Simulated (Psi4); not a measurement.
# MP2/def2-SVPD (core potential) run of [AuCl2]− (SMILES [Cl][Au-][Cl]), part 2 of 2

Psi4 1.11. The steps go on from the part before.

## 3. The triplet, same level

File aucl2.inp:

```
memory 1.6 GB

molecule geom {
  -1 3
  Au     0.002030     0.001170     0.000160
  Cl    -0.017980    -0.021870     2.272750
  Cl     0.015950     0.020690    -2.272910
  symmetry c1
  no_reorient
  no_com
}

set reference uhf
set puream true
set e_convergence 1e-09
set d_convergence 1e-08
set scf_type pk
set num_frozen_docc 10
set mp2_type conv
set maxiter 200

energy("mp2/def2-SVPD")
```

Started as:

```sh
$ psi4 -n 1 aucl2.inp aucl2.out
```

aucl2.out:

```text
Psi4 1.11 release

   => Loading Basis Set <=

    Name: DEF2-SVPD
    Role: ORBITAL
    Keyword: BASIS

    !!!  WARNING: ECP capability is in beta. Please check occupations closely.  !!!

         ---------------------------------------------------------
                                   SCF
                              UHF Reference
                        1 Threads,   1525 MiB Core
         ---------------------------------------------------------

  ==> Geometry <==

    Molecular point group: c1
    Full point group: C1

    Geometry (in Angstrom), charge = -1, multiplicity = 3:

       Center              X                  Y                   Z               Mass
    ------------   -----------------  -----------------  -----------------  -----------------
         AU           0.002030000000     0.001170000000     0.000160000000   196.966568790000
         CL          -0.017980000000    -0.021870000000     2.272750000000    34.968852682000
         CL           0.015950000000     0.020690000000    -2.272910000000    34.968852682000

  Running in c1 symmetry.

  Rotational constants: A =  14293.99613  B =      0.04665  C =      0.04665 [cm^-1]
  Rotational constants: A = 428523223.53930  B =   1398.65192  C =   1398.64736 [MHz]
  Nuclear repulsion =  184.036726395266101

  Charge       = -1
  Multiplicity = 3
  Electrons    = 54
  Nalpha       = 28
  Nbeta        = 26

  ==> Algorithm <==

  SCF Algorithm Type is PK.
  DIIS enabled.
  MOM disabled.
  Fractional occupation disabled.
  Guess Type is SAD.
  Energy threshold   = 1.00e-09
  Density threshold  = 1.00e-08
  Integral threshold = 1.00e-12

  ==> Primary Basis <==

  Basis Set: DEF2-SVPD
    Blend: DEF2-SVPD
    Number of shells: 35
    Number of basis functions: 89
    Number of Cartesian functions: 98
    Spherical Harmonics?: true
    Max angular momentum: 3

  Core potential: DEF2-SVPD
    Number of shells: 4
    Number of ECP primitives: 14
    Number of ECP core electrons: 60
    Max angular momentum: 3

  ==> Integral Setup <==

  Using in-core PK algorithm.
   Calculation information:
      Number of atoms:                   3
      Number of AO shells:              35
      Number of primitives:             62
      Number of atomic orbitals:        98
      Number of basis functions:        89

      Integral cutoff                 1.00e-12
      Number of threads:                 1

  Performing in-core PK
  Using 16044030 doubles for integral storage.
  We computed 173263 shell quartets total.
  Whereas there are 198765 unique shell quartets.

  ==> DiskJK: Disk-Based J/K Matrices <==

    J tasked:                  Yes
    K tasked:                  Yes
    wK tasked:                  No
    Memory [MiB]:             1144
    Schwarz Cutoff:          1E-12

  Minimum eigenvalue in the overlap matrix is 1.1692356268E-03.
  Reciprocal condition number of the overlap matrix is 2.4547368678E-04.
    Using symmetric orthogonalization.

  ==> Pre-Iterations <==

  SCF Guess: Superposition of Atomic Densities via on-the-fly atomic UHF (no occupation information).

   -------------------------
    Irrep   Nso     Nmo
   -------------------------
     A         89      89
   -------------------------
    Total      89      89
   -------------------------

  ==> Iterations <==

                        Total Energy        Delta E     RMS |[F,P]|

   @UHF iter SAD: -1052.93899029081831   -1.05294e+03   0.00000e+00
   @UHF iter   1: -1053.42011675430604   -4.81126e-01   3.37220e-03 DIIS/ADIIS
   @UHF iter   2: -1053.47770672170509   -5.75900e-02   1.56574e-03 DIIS/ADIIS
   @UHF iter   3: -1053.49259239779690   -1.48857e-02   6.29755e-04 DIIS/ADIIS
   @UHF iter   4: -1053.49808940195658   -5.49700e-03   3.56582e-04 DIIS/ADIIS
   @UHF iter   5: -1053.50203045476837   -3.94105e-03   1.41038e-04 DIIS/ADIIS
   @UHF iter   6: -1053.50258637236402   -5.55918e-04   4.32880e-05 DIIS
   @UHF iter   7: -1053.50262752856497   -4.11562e-05   1.15792e-05 DIIS
   @UHF iter   8: -1053.50263008620595   -2.55764e-06   5.41657e-06 DIIS
   @UHF iter   9: -1053.50263099486665   -9.08661e-07   3.92201e-06 DIIS
   @UHF iter  10: -1053.50263180687739   -8.12011e-07   3.35542e-06 DIIS
   @UHF iter  11: -1053.50263313934443   -1.33247e-06   2.47258e-06 DIIS
   @UHF iter  12: -1053.50263417603105   -1.03669e-06   1.08034e-06 DIIS
   @UHF iter  13: -1053.50263425834282   -8.23118e-08   6.32489e-07 DIIS
   @UHF iter  14: -1053.50263427553773   -1.71949e-08   5.23942e-07 DIIS
   @UHF iter  15: -1053.50263428928042   -1.37427e-08   4.57877e-07 DIIS
   @UHF iter  16: -1053.50263430918608   -1.99057e-08   4.01537e-07 DIIS
   @UHF iter  17: -1053.50263433565829   -2.64722e-08   3.22986e-07 DIIS
   @UHF iter  18: -1053.50263435852639   -2.28681e-08   2.25904e-07 DIIS
   @UHF iter  19: -1053.50263436562068   -7.09429e-09   1.90459e-07 DIIS
   @UHF iter  20: -1053.50263437036256   -4.74188e-09   1.63794e-07 DIIS
   @UHF iter  21: -1053.50263437577883   -5.41627e-09   1.10361e-07 DIIS
   @UHF iter  22: -1053.50263437964486   -3.86603e-09   5.20972e-08 DIIS
   @UHF iter  23: -1053.50263438003140   -3.86535e-10   2.07941e-08 DIIS
   @UHF iter  24: -1053.50263438004049   -9.09495e-12   1.35677e-08 DIIS
   @UHF iter  25: -1053.50263438004549   -5.00222e-12   1.15932e-08 DIIS
   @UHF iter  26: -1053.50263438005504   -9.54969e-12   9.15241e-09 DIIS
  Energy and wave function converged.

  ==> Post-Iterations <==

   @Spin Contamination Metric:   1.061910966E-02
   @S^2 Expected:                2.000000000E+00
   @S^2 Observed:                2.010619110E+00
   @S   Expected:                1.000000000E+00
   @S   Observed:                1.000000000E+00

    Orbital Energies [Eh]
    ---------------------

    Alpha Occupied:

       1A   -104.585859     2A   -104.585805     3A    -10.348636
       4A    -10.348580     5A     -7.824734     6A     -7.824677
       7A     -7.819634     8A     -7.819633     9A     -7.819579
      10A     -7.819579    11A     -4.691326    12A     -2.760867
      13A     -2.710151    14A     -2.710145    15A     -0.895240
      16A     -0.874974    17A     -0.512058    18A     -0.449661
      19A     -0.449659    20A     -0.417756    21A     -0.417756
      22A     -0.309730    23A     -0.309008    24A     -0.277318
      25A     -0.277317    26A     -0.242004    27A     -0.242004
      28A      0.001216

    Alpha Virtual:

      29A      0.213975    30A      0.213978    31A      0.222080
      32A      0.258071    33A      0.311943    34A      0.311944
      35A      0.312938    36A      0.312938    37A      0.322804
      38A      0.347809    39A      0.432219    40A      0.476946
      41A      0.476948    42A      0.489156    43A      0.489156
      44A      0.496759    45A      0.496759    46A      0.513136
      47A      0.541017    48A      0.541023    49A      0.573837
      50A      0.636331    51A      0.636332    52A      0.683956
      53A      0.703729    54A      0.780192    55A      0.780192
      56A      0.990058    57A      0.990059    58A      1.045440
      59A      1.218566    60A      1.222295    61A      1.352466
      62A      1.400820    63A      1.400822    64A      1.410006
      65A      1.410006    66A      1.415070    67A      1.415070
      68A      1.446683    69A      1.446684    70A      1.463690
      71A      1.463690    72A      1.579064    73A      1.579064
      74A      1.583169    75A      1.751239    76A      1.808451
      77A      1.847771    78A      1.847781    79A      1.896550
      80A      1.896550    81A      1.911766    82A      1.911766
      83A      1.985516    84A      1.985518    85A      2.121351
      86A      2.362544    87A      2.905586    88A     43.555629
      89A    202.964288

    Beta Occupied:

       1A   -104.583242     2A   -104.583189     3A    -10.345112
       4A    -10.345056     5A     -7.818099     6A     -7.818099
       7A     -7.818045     8A     -7.818044     9A     -7.817083
      10A     -7.817025    11A     -4.633348    12A     -2.665790
      13A     -2.665786    14A     -2.632216    15A     -0.870848
      16A     -0.854004    17A     -0.430701    18A     -0.430699
      19A     -0.379378    20A     -0.373886    21A     -0.373886
      22A     -0.271565    23A     -0.270558    24A     -0.270558
      25A     -0.236111    26A     -0.236110

    Beta Virtual:

      27A      0.118286    28A      0.223573    29A      0.232072
      30A      0.254596    31A      0.254601    32A      0.317984
      33A      0.317984    34A      0.319717    35A      0.319718
      36A      0.326904    37A      0.334413    38A      0.387239
      39A      0.440902    40A      0.494380    41A      0.494380
      42A      0.499075    43A      0.499075    44A      0.502658
      45A      0.502663    46A      0.519642    47A      0.549228
      48A      0.549234    49A      0.597261    50A      0.653369
      51A      0.653371    52A      0.710994    53A      0.730716
      54A      0.805413    55A      0.805413    56A      1.001439
      57A      1.001441    58A      1.091634    59A      1.226641
      60A      1.238144    61A      1.375643    62A      1.413536
      63A      1.413536    64A      1.416348    65A      1.416351
      66A      1.418477    67A      1.418477    68A      1.451362
      69A      1.451362    70A      1.478458    71A      1.478459
      72A      1.581584    73A      1.581586    74A      1.600294
      75A      1.784637    76A      1.828695    77A      1.870489
      78A      1.870498    79A      1.924122    80A      1.924122
      81A      1.928652    82A      1.928652    83A      2.051233
      84A      2.051238    85A      2.149596    86A      2.427447
      87A      2.931087    88A     43.561423    89A    202.964745

    Final Occupation by Irrep:
              A
    DOCC [    26 ]
    SOCC [     2 ]
    NA   [    28 ]
    NB   [    26 ]

  @UHF Final Energy: -1053.50263438005504

   => Energetics <=

    Nuclear Repulsion Energy =            184.0367263952661006
    One-Electron Energy =               -1885.3778095293330352
    Two-Electron Energy =                 647.8384487540118926
    Total Energy =                      -1053.5026343800550421

  UHF NO Occupations:
  HONO-2 :   26  A 1.9979504
  HONO-1 :   27  A 1.0000000
  HONO-0 :   28  A 1.0000000
  LUNO+0 :   29  A 0.0020496
  LUNO+1 :   30  A 0.0016197
  LUNO+2 :   31  A 0.0004718
  LUNO+3 :   32  A 0.0004717

Computation Completed

Properties will be evaluated at   0.000000,   0.000000,   0.000000 [a0]

Properties computed using the SCF density matrix

 Multipole Moments:

 ------------------------------------------------------------------------------------
     Multipole            Electronic (a.u.)      Nuclear  (a.u.)        Total (a.u.)
 ------------------------------------------------------------------------------------

 L = 1.  Multiply by 2.5417464519 to convert [e a0] to [Debye]
 Dipole X            :         -0.0268101            0.0076723           -0.0191378
 Dipole Y            :         -0.0151686            0.0041007           -0.0110679
 Dipole Z            :          0.0000771            0.0006047            0.0006818
 Magnitude           :                                                    0.0221183

 ------------------------------------------------------------------------------------

	total time  =          2 seconds =       0.03 minutes
 MINTS: Wrapper to libmints.

   Calculation information:
      Number of threads:                 1
      Number of atoms:                   3
      Number of AO shells:              35
      Number of SO shells:              35
      Number of primitives:             62
      Number of atomic orbitals:        98
      Number of basis functions:        89

      Number of irreps:                  1
      Integral cutoff                 1.00e-12
      Number of functions per irrep: [  89 ]

 OEINTS: Overlap, kinetic, potential, dipole, and quadrupole integrals
         stored in file 35.

      Computing two-electron integrals...done
      Computed 6684486 non-zero two-electron integrals.
        Stored in file 33.

  Module OCC Options:
  ----------------------------------------------------------------------------
  ACTIVE                        => (empty)
  BASIS_RELATIVISTIC            => (empty)
  BENCH                         => (empty)
  CACHELEVEL                    => (empty)
  CCL_ENERGY                    => (empty)
  CC_MAXITER                    => (empty)
  CC_TYPE                       => (empty)
  CEPA_OS_SCALE                 => (empty)
  CEPA_SOS_SCALE                => (empty)
  CEPA_SS_SCALE                 => (empty)
  CEPA_TYPE                     => (empty)
  CI_TYPE                       => (empty)
  CUBEPROP_BASIS_FUNCTIONS      => (empty)
  CUBEPROP_FILEPATH             => (empty)
  CUBEPROP_ISOCONTOUR_THRESHOLD => (empty)
  CUBEPROP_ORBITALS             => (empty)
  CUBEPROP_TASKS                => (empty)
  CUBIC_BASIS_TOLERANCE         => (empty)
  CUBIC_BLOCK_MAX_POINTS        => (empty)
  CUBIC_GRID_OVERAGE            => (empty)
  CUBIC_GRID_SPACING            => (empty)
  CUTOFF                        => (empty)
  DDX                           => (empty)
  DEBUG                         => (empty)
  DERTYPE                       => (empty)
  DF_BASIS_CC                   => (empty)
  DIE_IF_NOT_CONVERGED          => (empty)
  DIIS_MAX_VECS                 => (empty)
  DIIS_MIN_VECS                 => (empty)
  DKH_ORDER                     => (empty)
  DOCC                          => (empty)
  DO_DIIS                       => (empty)
  DO_LEVEL_SHIFT                => (empty)
  DO_SCS                        => (empty)
  DO_SOS                        => (empty)
  E3_SCALE                      => (empty)
  EA_POLES                      => (empty)
  EKT_EA                        => (empty)
  EKT_IP                        => (empty)
  EP_EA_POLES                   => (empty)
  EP_IP_POLES                   => (empty)
  EP_MAXITER                    => (empty)
  EXTERNAL_POTENTIAL_SYMMETRY   => (empty)
  E_CONVERGENCE                 => 1e-09           !
  FREEZE_CORE                   => (empty)
  FREEZE_CORE_POLICY            => (empty)
  FROZEN_DOCC                   => (empty)
  FROZEN_UOCC                   => (empty)
  INTEGRAL_PACKAGE              => (empty)
  IP_POLES                      => (empty)
  LEVEL_SHIFT                   => (empty)
  LITERAL_CFOUR                 => (empty)
  LS_THC_BASIS_TOLERANCE        => (empty)
  LS_THC_DF                     => (empty)
  LS_THC_PRUNING_SCHEME         => (empty)
  LS_THC_RADIAL_POINTS          => (empty)
  LS_THC_SPHERICAL_POINTS       => (empty)
  LS_THC_S_EPSILON              => (empty)
  LS_THC_WEIGHTS_TOLERANCE      => (empty)
  MAT_NUM_COLUMN_PRINT          => (empty)
  MAX_MOGRAD_CONVERGENCE        => (empty)
  MAX_RADIAL_MOMENT             => (empty)
  MBIS_D_CONVERGENCE            => (empty)
  MBIS_MAXITER                  => (empty)
  MBIS_PRUNING_SCHEME           => (empty)
  MBIS_RADIAL_POINTS            => (empty)
  MBIS_SPHERICAL_POINTS         => (empty)
  MOGRAD_DAMPING                => (empty)
  MOLDEN_WITH_VIRTUAL           => (empty)
  MO_MAXITER                    => (empty)
  MO_READ                       => (empty)
  MO_STEP_MAX                   => (empty)
  MO_WRITE                      => (empty)
  MP2_OS_SCALE                  => (empty)
  MP2_SOS_SCALE                 => (empty)
  MP2_SOS_SCALE2                => (empty)
  MP2_SS_SCALE                  => (empty)
  MP2_TYPE                      => CONV            !
  MP_TYPE                       => (empty)
  NAT_ORBS                      => (empty)
  NUM_FROZEN_DOCC               => 10              !
  NUM_FROZEN_UOCC               => (empty)
  NUM_GPUS                      => (empty)
  OCC_ORBS_PRINT                => (empty)
  OEPROP                        => (empty)
  OPT_METHOD                    => (empty)
  ORBITAL_OPTIMIZER_PACKAGE     => (empty)
  ORB_OPT                       => FALSE           !
  ORB_RESP_SOLVER               => (empty)
  ORTH_TYPE                     => (empty)
  OS_SCALE                      => (empty)
  PARENT_SYMMETRY               => (empty)
  PCG_BETA_TYPE                 => (empty)
  PCG_CONVERGENCE               => (empty)
  PCG_MAXITER                   => (empty)
  PCM                           => (empty)
  PE                            => (empty)
  PRINT                         => (empty)
  PRINT_NOONS                   => (empty)
  PROPERTIES                    => (empty)
  PROPERTIES_ORIGIN             => (empty)
  PUREAM                        => TRUE            !
  QC_MODULE                     => (empty)
  RAS1                          => (empty)
  RAS2                          => (empty)
  RAS3                          => (empty)
  RAS4                          => (empty)
  RELATIVISTIC                  => (empty)
  RELAXED                       => (empty)
  REMP_A                        => (empty)
  RESTRICTED_DOCC               => (empty)
  RESTRICTED_UOCC               => (empty)
  RMS_MOGRAD_CONVERGENCE        => (empty)
  R_CONVERGENCE                 => (empty)
  SCF_TYPE                      => PK              !
  SCREENING                     => (empty)
  SCS_TYPE                      => (empty)
  SOCC                          => (empty)
  SOS_TYPE                      => (empty)
  SPIN_SCALE_TYPE               => NONE            !
  SS_SCALE                      => (empty)
  SYMMETRIZE                    => (empty)
  TPDM_ABCD_TYPE                => (empty)
  WFN                           => (empty)
  WFN_TYPE                      => OMP2            !
  WRITER_FILE_LABEL             => (empty)
  ZORA_BASIS_TOLERANCE          => (empty)
  ZORA_NR_DEBUG                 => (empty)
  ZORA_PRUNING_SCHEME           => (empty)
  ZORA_RADIAL_POINTS            => (empty)
  ZORA_SPHERICAL_POINTS         => (empty)

 ==============================================================================
 ==============================================================================
 ==============================================================================

                             MP2

 ==============================================================================
 ==============================================================================
 ==============================================================================

	MO spaces per irreps...

	IRREP   FC   AOCC  BOCC  AVIR    BVIR  FV
	==========================================
	   A    10    18    16    61     63     0
	==========================================

	Computing MP2 energy using SCF MOs (Canonical MP2)...
	==============================================================================
	Nuclear Repulsion Energy (a.u.)    :   184.03672639526610
	SCF Energy (a.u.)                  : -1053.50263438005504
	REF Energy (a.u.)                  : -1053.50263438005504
	Alpha-Alpha Contribution (a.u.)    :    -0.11986219286692
	Alpha-Beta Contribution (a.u.)     :    -0.44096709609372
	Beta-Beta Contribution (a.u.)      :    -0.09387995120288
	Scaled_SS Correlation Energy (a.u.):    -0.07124738135660
	Scaled_OS Correlation Energy (a.u.):    -0.52916051531247
	SCS-MP2 Total Energy (a.u.)        : -1054.10304227672418
	SOS-MP2 Total Energy (a.u.)        : -1054.03179489536751
	SCSN-MP2 Total Energy (a.u.)       : -1053.87882055361797
	SCS-MP2-VDW Total Energy (a.u.)    : -1054.17394333508992
	SOS-PI-MP2 Total Energy (a.u.)     : -1054.11998831458618
	MP2 Correlation Energy (a.u.)      :    -0.65470924016352
	MP2 Total Energy (a.u.)            : -1054.15734362021863
	==============================================================================

	total time  =          1 seconds =       0.02 minutes

    Psi4 run time: 0:00:03.77
```

It took 4.5 s on 1 thread of Intel Xeon 6975P-C (Granite Rapids), shared host; peak memory 0.46 GiB.

## 4. What came out

What follows sums up all 2 parts.

At MP2/def2-SVPD (core potential), 10 core orbitals frozen:

| quantity | value |
| --- | --- |
| singlet: total energy | -1054.36114 Eh |
| singlet: HOMO energy (Hartree–Fock orbitals) | -5.84 eV |
| singlet: LUMO energy (Hartree–Fock orbitals) | 5.91 eV |
| singlet: HOMO–LUMO gap (to an unbound level, set by the basis) | 11.75 eV |
| singlet: correlation energy (10 core orbitals frozen) | -678.7 mEh |
| triplet: total energy | -1054.15734 Eh |
| triplet: HOMO energy (Hartree–Fock orbitals) (highest over α and β) | 0.03 eV |
| triplet: LUMO energy (Hartree–Fock orbitals) (lowest over α and β) | 3.22 eV |
| triplet: correlation energy (10 core orbitals frozen) | -654.7 mEh |
| triplet: ⟨S²⟩ of the reference determinant | 2.011 |
| vertical energy of the triplet above the singlet | 5.545 eV |

**Reading.** At this shape the triplet lies 5.55 eV (535 kJ/mol) above the singlet. For an anion a state so high probably lies above electron detachment. The HOMO (triplet) lies at positive energy, 0.03 eV: the electron is unbound at this level or held by a compact basis; values depend on the basis.
